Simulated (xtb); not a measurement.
**C4H10Si (SMILES C/C=C(/C)[SiH3]) at GFN2-xTB**

Wanted: a geometry optimisation of C4H10Si. 

The calculation is run with xtb 6.7.1.

2 further runs of the same task are left out: 2 that didn't finish.

## (1) The structure to begin with

The species is C4H10Si (15 atoms), meant as a singlet with charge 0. As SMILES, `C/C=C(/C)[SiH3]`. Geometry: relaxed at GFN2-xTB. The run starts from this shape.

Bond lengths: C1–C2 1.496 Å, C2–C3 1.332 Å, C3–C4 1.508 Å, C3–Si5 1.888 Å, C1–H6 1.087 Å, C1–H7 1.090 Å, C1–H8 1.090 Å, C2–H9 1.086 Å, C4–H10 1.090 Å, C4–H11 1.090 Å, C4–H12 1.087 Å, Si5–H13 1.467 Å, Si5–H14 1.467 Å, Si5–H15 1.466 Å. Some angles: C1–C2–C3 124.8°, C2–C3–C4 119.3°, C2–C3–Si5 121.7°, C4–C3–Si5 119.0°, C1–C2–H9 115.7°, C3–C2–H9 119.4°, C2–C1–H6 111.0°, C2–C1–H7 110.7°, C2–C1–H8 110.7°, C3–C4–H10 110.5°.

## (2) A geometry optimisation at GFN2-xTB

File start.xyz:

```xyz
15
start
C     -1.215660     0.441740     1.606490
C      0.097640    -0.081770     1.118500
C      0.449430    -0.179490    -0.162250
C      1.810020    -0.727910    -0.513360
Si    -0.710470     0.350720    -1.553750
H     -1.262220     0.426150     2.692600
H     -2.038340    -0.157780     1.216610
H     -1.371430     1.466320     1.268640
H      0.794750    -0.396660     1.888890
H      2.594860    -0.123520    -0.058290
H      1.918610    -1.746460    -0.140260
H      1.970220    -0.740870    -1.588070
H     -1.029210     1.778070    -1.433630
H     -1.957360    -0.420750    -1.501520
H     -0.050850     0.112220    -2.840590
```

Launch:

```bash
$ xtb start.xyz --opt vtight > start.out 2> xtb.err
```

Output:

```text
* xtb version 6.7.1
[...]
          :  # basis functions                  36          :
[...]
          :  # electrons                        30          :
[...]
          :  Hamiltonian                  GFN2-xTB          :
[...]
          :  net charge                          0          :
          :  unpaired electrons                  0          :
[...]
   *** convergence criteria satisfied after 12 iterations ***
[...]
   *** GEOMETRY OPTIMIZATION CONVERGED AFTER 61 ITERATIONS ***
[...]
   *** convergence criteria satisfied after 3 iterations ***
[...]
         ::                     SUMMARY                     ::
         :::::::::::::::::::::::::::::::::::::::::::::::::::::
         :: total energy             -15.360572799783 Eh    ::
         :: gradient norm              0.000068011225 Eh/a0 ::
         :: HOMO-LUMO gap              4.437632135723 eV    ::
         ::.................................................::
         :: SCC energy               -15.602658005753 Eh    ::
         :: -> isotropic ES            0.013710857953 Eh    ::
         :: -> anisotropic ES          0.006120704557 Eh    ::
         :: -> anisotropic XC          0.010644599078 Eh    ::
         :: -> dispersion             -0.009390074487 Eh    ::
         :: repulsion energy           0.242085205969 Eh    ::
         :: add. restraining           0.000000000000 Eh    ::
         :: total charge               0.000000000000 e     ::
         :::::::::::::::::::::::::::::::::::::::::::::::::::::
[...]
        15        2.0000           -0.3780246             -10.2866 (HOMO)
        16                         -0.2149446              -5.8489 (LUMO)
[...]
     #   Z          covCN         q      C6AA      α(0)
     1   6 C        3.754    -0.107    22.601     6.779
     2   6 C        2.907    -0.043    29.070     8.841
     3   6 C        2.836    -0.109    30.738     9.086
     4   6 C        3.770    -0.101    22.465     6.754
     5  14 Si       3.657     0.445    98.831    19.057
     6   1 H        0.924     0.042     2.418     2.432
     7   1 H        0.925     0.038     2.481     2.463
     8   1 H        0.924     0.042     2.419     2.432
     9   1 H        0.925     0.019     2.753     2.595
    10   1 H        0.925     0.030     2.583     2.513
    11   1 H        0.925     0.032     2.555     2.500
    12   1 H        0.925     0.032     2.555     2.500
    13   1 H        0.917    -0.106     5.768     3.756
    14   1 H        0.917    -0.106     5.764     3.755
[...]
     #   Z sym  total        # sym  WBO       # sym  WBO       # sym  WBO
 ---------------------------------------------------------------------------
     1   6 C    3.997 --     2 C    1.043     7 H    0.981     8 H    0.970
                             6 H    0.970
     2   6 C    3.990 --     3 C    1.906     1 C    1.043     9 H    0.960
     3   6 C    3.969 --     2 C    1.906     4 C    1.037     5 Si   0.891
     4   6 C    3.997 --     3 C    1.037    10 H    0.983    11 H    0.978
                            12 H    0.978
     5  14 Si   3.629 --    15 H    0.898    14 H    0.894    13 H    0.894
                             3 C    0.891
     6   1 H    0.998 --     1 C    0.970
     7   1 H    0.999 --     1 C    0.981
     8   1 H    0.998 --     1 C    0.970
     9   1 H    1.000 --     2 C    0.960
    10   1 H    0.999 --     4 C    0.983
[...]
molecular dipole:
                 x           y           z       tot (Debye)
 q only:       -0.137       0.047      -0.049
   full:        0.051      -0.007       0.177       0.469
molecular quadrupole (traceless):
[...]
          | TOTAL ENERGY              -15.360572799783 Eh   |
          | GRADIENT NORM               0.000068011225 Eh/α |
          | HOMO-LUMO GAP               4.437632135723 eV   |
           -------------------------------------------------
[...]
```

Standard error:

```text
normal termination of xtb
```

It also wrote xtbopt.xyz:

```text
15
 energy: -15.360572799783 gnorm: 0.000068011225 xtb: 6.7.1
C           -1.16713927591876        0.55986471545339        1.65498502752719
C            0.12591355928901        0.03619757419777        1.12795669104844
C            0.42888191111686       -0.17145243398399       -0.14965212091499
C            1.78140932757776       -0.70702657612490       -0.52756207464501
Si          -0.75581057224770        0.16686119583740       -1.58350111956392
H           -1.61618077906569       -0.16660125233490        2.33319931056718
H           -1.86840354388634        0.77070096385469        0.85243391853619
H           -0.99629876402933        1.47491922333391        2.22315641604786
H            0.86242574084606       -0.18390380876608        1.89649942846631
H            2.40288571335888       -0.87668611839455        0.35060402682306
H            1.67807100525067       -1.64812374608057       -1.06681886723354
H            2.29461137425102       -0.00690047942135       -1.18603399240570
H           -1.13208061592105        1.58410266776447       -1.62511680705778
H           -1.96385194112592       -0.65674734439936       -1.46507022741299
H           -0.07444313949539       -0.17519458093616       -2.83506960978247
```

It took 0.87 s on 1 thread of Intel Xeon at 2.70GHz, shared host.

Steps, from the record of the run:

```csv
step,energy from the first frame kept (eV)
0,0.0000
3,0.0000
6,0.0321
9,0.0013
12,-0.0007
15,-0.0009
18,-0.0017
21,-0.0030
24,-0.0101
27,-0.0180
30,-0.0309
33,-0.0487
36,-0.0602
39,-0.0703
42,-0.0754
45,-0.0784
48,-0.0817
51,-0.0830
54,-0.0832
57,-0.0833
60,-0.0833
```

After the run. Bond lengths: C1–C2 1.491 Å, C2–C3 1.329 Å, C3–C4 1.503 Å, C3–Si5 1.890 Å, C1–H6 1.091 Å, C1–H7 1.086 Å, C1–H8 1.091 Å, C2–H9 1.087 Å, C4–H10 1.089 Å, C4–H11 1.090 Å, C4–H12 1.090 Å, Si5–H13 1.467 Å, Si5–H14 1.467 Å, Si5–H15 1.465 Å. Some angles: C1–C2–C3 126.3°, C2–C3–C4 120.2°, C2–C3–Si5 123.9°, C4–C3–Si5 115.9°, C1–C2–H9 114.1°, C3–C2–H9 119.6°, C2–C1–H6 110.1°, C2–C1–H7 111.5°, C2–C1–H8 110.1°, C3–C4–H10 111.5°.

## (3) What came out

At GFN2-xTB:

| quantity | value |
| --- | --- |
| total energy at the end | -15.36057 Eh |
| dipole moment | 0.47 D |
| HOMO energy | -10.29 eV |
| LUMO energy | -5.85 eV |
| HOMO–LUMO gap | 4.44 eV |
| dispersion energy | -24.65 kJ/mol |
| mean polarisability (D4 model) | 79.3 bohr³ |

In words: At the final geometry: Bond lengths: C1–C2 1.491 Å, C2–C3 1.329 Å, C3–C4 1.503 Å, C3–Si5 1.890 Å, C1–H6 1.091 Å, C1–H7 1.086 Å, C1–H8 1.091 Å, C2–H9 1.087 Å, C4–H10 1.089 Å, C4–H11 1.090 Å, C4–H12 1.090 Å, Si5–H13 1.467 Å, Si5–H14 1.467 Å, Si5–H15 1.465 Å. Some angles: C1–C2–C3 126.3°, C2–C3–C4 120.2°, C2–C3–Si5 123.9°, C4–C3–Si5 115.9°, C1–C2–H9 114.1°, C3–C2–H9 119.6°, C2–C1–H6 110.1°, C2–C1–H7 111.5°, C2–C1–H8 110.1°, C3–C4–H10 111.5°. The optimisation took 61 steps and changed the energy by -0.083 eV.
